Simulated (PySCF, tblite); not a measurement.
# C7H4BrN: changes of charge, electronic excitations, part 3 of 3

tblite 0.8.0 and PySCF 2.14.0. Atoms count from 0. Earlier steps stand in the parts before.

## (20) Single point (C₇H₄BrN+ (doublet)): B97-2/def2-SV(P)

Geometry: PBE0-D3(BJ)/def2-SVP, that of another charge or spin state.

The job: settings as JSON, then the geometry in Å.

```
{"job": {"kind": "sp", "xc": "B97-2", "basis": "def2-SV(P)", "grid": 4}, "charge": 1, "multiplicity": 2}
N      3.686418     0.470420    -0.032171
C      2.536232     0.324911    -0.023130
C      1.116251     0.143961    -0.012083
C      0.264272     1.258042     0.010941
C     -1.113950     1.083215     0.021644
C     -1.641286    -0.208765     0.009270
Br    -3.506899    -0.447943     0.024349
C     -0.805770    -1.326403    -0.013607
C      0.572028    -1.148722    -0.024262
H      0.688718     2.263410     0.020523
H     -1.780642     1.946498     0.039555
H     -1.234276    -2.329571    -0.023022
H      1.235457    -2.015040    -0.042083
```

Standard output:

```text
final grid: 321152 points
cycle   1  E = -2897.6859425788  dE =  6.663e-03  |g| = 2.155e-01  |ddm| = 6.810e-01
cycle   2  E = -2897.6192729237  dE =  6.667e-02  |g| = 4.052e-01  |ddm| = 8.032e-01
cycle   3  E = -2897.7097993338  dE = -9.053e-02  |g| = 8.049e-02  |ddm| = 5.008e-01
cycle   4  E = -2897.7124937017  dE = -2.694e-03  |g| = 1.927e-02  |ddm| = 8.249e-02
cycle   5  E = -2897.7125950274  dE = -1.013e-04  |g| = 1.403e-02  |ddm| = 2.784e-02
cycle   6  E = -2897.7127042812  dE = -1.093e-04  |g| = 3.293e-03  |ddm| = 1.553e-02
cycle   7  E = -2897.7127157458  dE = -1.146e-05  |g| = 1.876e-03  |ddm| = 6.145e-03
cycle   8  E = -2897.7127201765  dE = -4.431e-06  |g| = 1.323e-03  |ddm| = 4.577e-03
cycle   9  E = -2897.7127222593  dE = -2.083e-06  |g| = 5.853e-04  |ddm| = 3.464e-03
cycle  10  E = -2897.7127228558  dE = -5.965e-07  |g| = 2.729e-04  |ddm| = 1.868e-03
cycle  11  E = -2897.7127230051  dE = -1.493e-07  |g| = 1.216e-04  |ddm| = 9.597e-04
cycle  12  E = -2897.7127230162  dE = -1.110e-08  |g| = 8.031e-05  |ddm| = 2.366e-04
cycle  13  E = -2897.7127230170  dE = -8.640e-10  |g| = 8.458e-05  |ddm| = 1.408e-04
converged SCF energy = -2897.7127230170
```

It took 32 s on 1 thread of AMD EPYC 9R14, shared host; peak memory 0.94 GiB.

## (21) Single point (C7H4BrN): B97-2/def2-SV(P)

Geometry: PBE0-D3(BJ)/def2-SVP, that of another charge or spin state.

The job: settings as JSON, then the geometry in Å.

```
{"job": {"kind": "sp", "xc": "B97-2", "basis": "def2-SV(P)", "grid": 4}, "charge": 0, "multiplicity": 1}
N      3.645602     0.470746     0.334696
C      2.494380     0.323110     0.231314
C      1.099994     0.143305     0.098658
C      0.247619     1.285011     0.045974
C     -1.107172     1.112609    -0.081904
C     -1.633448    -0.208472    -0.157955
Br    -3.434568    -0.440282    -0.318781
C     -0.787296    -1.352967    -0.108889
C      0.566937    -1.176630     0.019117
H      0.681739     2.285042     0.108427
H     -1.781886     1.970119    -0.124581
H     -1.221166    -2.353003    -0.172595
H      1.241925    -2.033982     0.060721
```

Standard output:

```text
coarse grid: 58600 points
cycle   1  E = -2897.9930719615  dE =  3.699e-01  |g| = 4.493e-01  |ddm| = 4.894e+00
cycle   2  E = -2897.8170005419  dE =  1.761e-01  |g| = 9.802e-01  |ddm| = 1.285e+00
cycle   3  E = -2898.0429546293  dE = -2.260e-01  |g| = 1.205e-01  |ddm| = 8.455e-01
cycle   4  E = -2898.0458987767  dE = -2.944e-03  |g| = 5.582e-02  |ddm| = 1.827e-01
cycle   5  E = -2898.0465833859  dE = -6.846e-04  |g| = 2.354e-02  |ddm| = 8.347e-02
cycle   6  E = -2898.0467294086  dE = -1.460e-04  |g| = 5.410e-03  |ddm| = 3.528e-02
cycle   7  E = -2898.0467378856  dE = -8.477e-06  |g| = 1.042e-03  |ddm| = 8.837e-03
final grid: 321152 points
cycle   8  E = -2898.0466960063  dE =  2.658e-07  |g| = 1.387e-03  |ddm| = 4.726e-03
cycle   9  E = -2898.0466947444  dE =  1.262e-06  |g| = 2.474e-03  |ddm| = 4.749e-03
cycle  10  E = -2898.0466964984  dE = -1.754e-06  |g| = 3.073e-04  |ddm| = 3.271e-03
cycle  11  E = -2898.0466965194  dE = -2.101e-08  |g| = 7.754e-05  |ddm| = 3.504e-04
cycle  12  E = -2898.0466965206  dE = -1.174e-09  |g| = 2.825e-05  |ddm| = 7.295e-05
converged SCF energy = -2898.0466965206
```

Wall time 13 s (1 thread of AMD EPYC 9R14, shared host); peak memory 0.92 GiB.

## (22) Single point (C7H4BrN+ (doublet), N#C[C]1C=CC(=[Br+])C=C1): B97-2/def2-SV(P)

Geometry: PBE0-D3(BJ)/def2-SVP.

Settings changed since step 21:

```diff
@@ -1,2 +1,2 @@
-{"job": {"kind": "sp", "xc": "B97-2", "basis": "def2-SV(P)", "grid": 4}, "charge": 0, "multiplicity": 1}
+{"job": {"kind": "sp", "xc": "B97-2", "basis": "def2-SV(P)", "grid": 4}, "charge": 1, "multiplicity": 2}
 N      3.645602     0.470746     0.334696
```

Standard output:

```text
final grid: 321152 points
cycle   1  E = -2897.6913881470  dE =  5.159e-03  |g| = 2.138e-01  |ddm| = 6.584e-01
cycle   2  E = -2897.6303813103  dE =  6.101e-02  |g| = 3.941e-01  |ddm| = 7.571e-01
cycle   3  E = -2897.7136945825  dE = -8.331e-02  |g| = 8.251e-02  |ddm| = 4.794e-01
cycle   4  E = -2897.7164447319  dE = -2.750e-03  |g| = 2.313e-02  |ddm| = 7.778e-02
cycle   5  E = -2897.7166860109  dE = -2.413e-04  |g| = 9.024e-03  |ddm| = 2.759e-02
cycle   6  E = -2897.7167343393  dE = -4.833e-05  |g| = 3.924e-03  |ddm| = 1.192e-02
cycle   7  E = -2897.7167475602  dE = -1.322e-05  |g| = 2.366e-03  |ddm| = 7.387e-03
cycle   8  E = -2897.7167553626  dE = -7.802e-06  |g| = 1.303e-03  |ddm| = 5.849e-03
cycle   9  E = -2897.7167581928  dE = -2.830e-06  |g| = 4.772e-04  |ddm| = 3.900e-03
cycle  10  E = -2897.7167587076  dE = -5.147e-07  |g| = 2.198e-04  |ddm| = 1.672e-03
cycle  11  E = -2897.7167588243  dE = -1.168e-07  |g| = 1.154e-04  |ddm| = 9.021e-04
cycle  12  E = -2897.7167588318  dE = -7.458e-09  |g| = 8.212e-05  |ddm| = 2.217e-04
converged SCF energy = -2897.7167588318
```

Wall time 30 s (1 thread of AMD EPYC 9R14, shared host); peak memory 0.94 GiB.

## (23) Single point (C₇H₄BrN): B97-2/def2-SV(P) in dimethylsulfoxide

Geometry: PBE0-D3(BJ)/def2-SVP.

The job: settings as JSON, then the geometry in Å.

```
{"job": {"kind": "sp", "xc": "B97-2", "basis": "def2-SV(P)", "grid": 4, "solvent": "dimethylsulfoxide"}, "charge": 0, "multiplicity": 1}
N      3.686418     0.470420    -0.032171
C      2.536232     0.324911    -0.023130
C      1.116251     0.143961    -0.012083
C      0.264272     1.258042     0.010941
C     -1.113950     1.083215     0.021644
C     -1.641286    -0.208765     0.009270
Br    -3.506899    -0.447943     0.024349
C     -0.805770    -1.326403    -0.013607
C      0.572028    -1.148722    -0.024262
H      0.688718     2.263410     0.020523
H     -1.780642     1.946498     0.039555
H     -1.234276    -2.329571    -0.023022
H      1.235457    -2.015040    -0.042083
```

Standard output:

```text
final grid: 321152 points
cycle   1  E = -2898.0596271827  dE = -1.179e-04  |g| = 7.814e-02  |ddm| = 2.994e-01
cycle   2  E = -2898.0542092380  dE =  5.418e-03  |g| = 1.735e-01  |ddm| = 1.804e-01
cycle   3  E = -2898.0609514152  dE = -6.742e-03  |g| = 8.663e-03  |ddm| = 1.252e-01
cycle   4  E = -2898.0609707259  dE = -1.931e-05  |g| = 2.289e-03  |ddm| = 1.186e-02
cycle   5  E = -2898.0609718862  dE = -1.160e-06  |g| = 8.738e-04  |ddm| = 3.306e-03
cycle   6  E = -2898.0609720678  dE = -1.816e-07  |g| = 3.005e-04  |ddm| = 1.211e-03
cycle   7  E = -2898.0609720915  dE = -2.376e-08  |g| = 4.584e-05  |ddm| = 3.883e-04
cycle   8  E = -2898.0609720920  dE = -4.675e-10  |g| = 1.044e-05  |ddm| = 6.547e-05
converged SCF energy = -2898.0609720920
```

It took 14 s on 1 thread of AMD EPYC 9R14, shared host; peak memory 0.98 GiB.

## (24) Single point (C7H4BrN+ (doublet), N#C[C]1C=CC(=[Br+])C=C1): B97-2/def2-SV(P) in dimethylsulfoxide

Geometry: PBE0-D3(BJ)/def2-SVP.

The job: settings as JSON, then the geometry in Å.

```
{"job": {"kind": "sp", "xc": "B97-2", "basis": "def2-SV(P)", "grid": 4, "solvent": "dimethylsulfoxide"}, "charge": 1, "multiplicity": 2}
N      3.645602     0.470746     0.334696
C      2.494380     0.323110     0.231314
C      1.099994     0.143305     0.098658
C      0.247619     1.285011     0.045974
C     -1.107172     1.112609    -0.081904
C     -1.633448    -0.208472    -0.157955
Br    -3.434568    -0.440282    -0.318781
C     -0.787296    -1.352967    -0.108889
C      0.566937    -1.176630     0.019117
H      0.681739     2.285042     0.108427
H     -1.781886     1.970119    -0.124581
H     -1.221166    -2.353003    -0.172595
H      1.241925    -2.033982     0.060721
```

Standard output:

```text
final grid: 321152 points
cycle   1  E = -2897.8003922200  dE =  1.195e-03  |g| = 9.691e-02  |ddm| = 2.278e-01
cycle   2  E = -2897.7821485587  dE =  1.824e-02  |g| = 2.186e-01  |ddm| = 2.456e-01
cycle   3  E = -2897.8047058462  dE = -2.256e-02  |g| = 1.247e-02  |ddm| = 1.679e-01
cycle   4  E = -2897.8047899928  dE = -8.415e-05  |g| = 4.690e-03  |ddm| = 1.803e-02
cycle   5  E = -2897.8048038719  dE = -1.388e-05  |g| = 1.949e-03  |ddm| = 6.045e-03
cycle   6  E = -2897.8048076869  dE = -3.815e-06  |g| = 6.972e-04  |ddm| = 3.304e-03
cycle   7  E = -2897.8048091081  dE = -1.421e-06  |g| = 4.238e-04  |ddm| = 2.662e-03
cycle   8  E = -2897.8048094763  dE = -3.681e-07  |g| = 1.948e-04  |ddm| = 1.335e-03
cycle   9  E = -2897.8048095482  dE = -7.194e-08  |g| = 9.554e-05  |ddm| = 6.499e-04
cycle  10  E = -2897.8048095591  dE = -1.085e-08  |g| = 5.472e-05  |ddm| = 2.614e-04
cycle  11  E = -2897.8048095611  dE = -2.065e-09  |g| = 2.664e-05  |ddm| = 8.581e-05
converged SCF energy = -2897.8048095611
```

Wall time 28 s (1 thread of AMD EPYC 9R14, shared host); peak memory 0.99 GiB.

## (25) Changes of charge: B97-2/def2-SV(P)

This step combines the energies above: geometries from PBE0-D3(BJ)/def2-SVP, zero-point and thermal terms from PBE0-D3(BJ)/def2-SVP.

The job: settings as JSON, then the geometry in Å.

```
{"job": {"kind": "rx", "dirs": [1], "geom": {"xc": "PBE0", "basis": "def2-SVP", "d3": "d3bj", "grid": 1}, "hess": 1, "level": {"xc": "B97-2", "basis": "def2-SV(P)", "grid": 4, "solvents": ["dimethylsulfoxide"]}}, "charge": 0, "multiplicity": 1}
N      3.686418     0.470420    -0.032171
C      2.536232     0.324911    -0.023130
C      1.116251     0.143961    -0.012083
C      0.264272     1.258042     0.010941
C     -1.113950     1.083215     0.021644
C     -1.641286    -0.208765     0.009270
Br    -3.506899    -0.447943     0.024349
C     -0.805770    -1.326403    -0.013607
C      0.572028    -1.148722    -0.024262
H      0.688718     2.263410     0.020523
H     -1.780642     1.946498     0.039555
H     -1.234276    -2.329571    -0.023022
H      1.235457    -2.015040    -0.042083
```

Output (the driver's rows laid out field by field):

```text
ionisation and electron attachment, B97-2/def2-SV(P) // PBE0-D3(BJ)/def2-SVP

row 1
  change                  oxidation
  charge                  1
  multiplicity            2
  vertical_ev             9.2125
  vertical_s2             0.763
  formula                 C7H4BrN
  smiles                  N#C[C]1C=CC(=[Br+])C=C1
  kept                    yes
  pieces                  1
  point_group             C2v
  adiabatic_electronic_ev 9.1027
  adiabatic_ev            9.0751
  free_energy_ev          9.0518
  s2                      0.765
  bonds_moved             5 6 1.881 1.823; 4 5 1.396 1.424; 5 7 1.396 1.424; 2 8 1.403 1.426
  spin_on                 2 C 0.281; 6 Br 0.274; 0 N 0.239; 5 C 0.196
  charge_moved            6 Br 0.327; 0 N 0.158; 2 C 0.115
  vertical_back_ev        8.9781
  relaxation_parent_ev    0.1246
  relaxation_ion_ev       0.1098
  reorganisation_ev       0.2344
  solution                solvent dimethylsulfoxide, absolute_potential_v 6.9196, solvation_parent_kj -25.46, solvation_ion_kj -231.18
```

Wall time 2.2 min (1 thread of AMD EPYC 9R14, shared host); peak memory 0.99 GiB.

Energy taken up on oxidation, or given off on reduction (eV; adiabatic with zero-point energy):

```tsv
change	product	vertical	adiabatic	free energy	reorganisation	⟨S²⟩
oxidation (multiplicity 2)	N#C[C]1C=CC(=[Br+])C=C1	9.21	9.08	9.05	0.23	0.77
```

On oxidation to multiplicity 2 charge changes most on Br6 (+0.33 e), N0 (+0.16 e), C2 (+0.12 e); the spin sits on C2 (0.28), Br6 (0.27), N0 (0.24); the bond C5–Br6 goes from 1.881 to 1.823 Å; the absolute potential is 6.92 V in dimethylsulfoxide.

## (26) Outcome

This closing draws on all 3 parts.

| quantity | value |
| --- | --- |
| strongest single infrared mode (GFN2-xTB) | 2379 cm⁻¹, 251 km/mol |
| zero-point energy (GFN2-xTB) | 54.0 kcal/mol |
| point group | C2v |
| rotational constants (main isotopes) | 5.65, 0.47, 0.43 GHz |
| ionisation energy (wB97X-D3(BJ)/ma-def2-SVP) | vertical 9.66 eV, adiabatic 9.48 eV |
| lowest singlet (CAM-B3LYP/def2-SVPD) | 5.11 eV (243 nm), f = 0.001 |
| brightest single state of those computed | state 2, 5.32 eV, f = 0.408 |
| ionisation energy (B97-2/def2-SV(P)) | vertical 9.21 eV, adiabatic 9.08 eV |

What this shows: All 33 modes are real, so the xTB geometry is a minimum. The strongest single mode, at 2379 cm⁻¹, moves mainly C1 and N0. Unscaled tight-binding wavenumbers are off by several per cent, some by more. Its intensities can rank the bands wrongly. Relaxing lowered the energy by 0.043 eV in 3 steps; the close pair that moved most is C5–Br6, from 1.902 to 1.881 Å (PBE0/def2-SVP). Steps that list no spin-orbit terms leave them out, which matters at and beside the heavy atoms. At wB97X-D3(BJ)/ma-def2-SVP, relaxation with the zero-point term after oxidation moves the energy taken up from 9.66 eV (vertical) to 9.48 eV (adiabatic, with zero-point energy). The lowest singlet, at 5.11 eV, is HOMO→LUMO+1 0.53, HOMO−1→LUMO 0.45 and is weak; of the 6 states computed, the strongest absorption comes from state 2 at 5.32 eV.
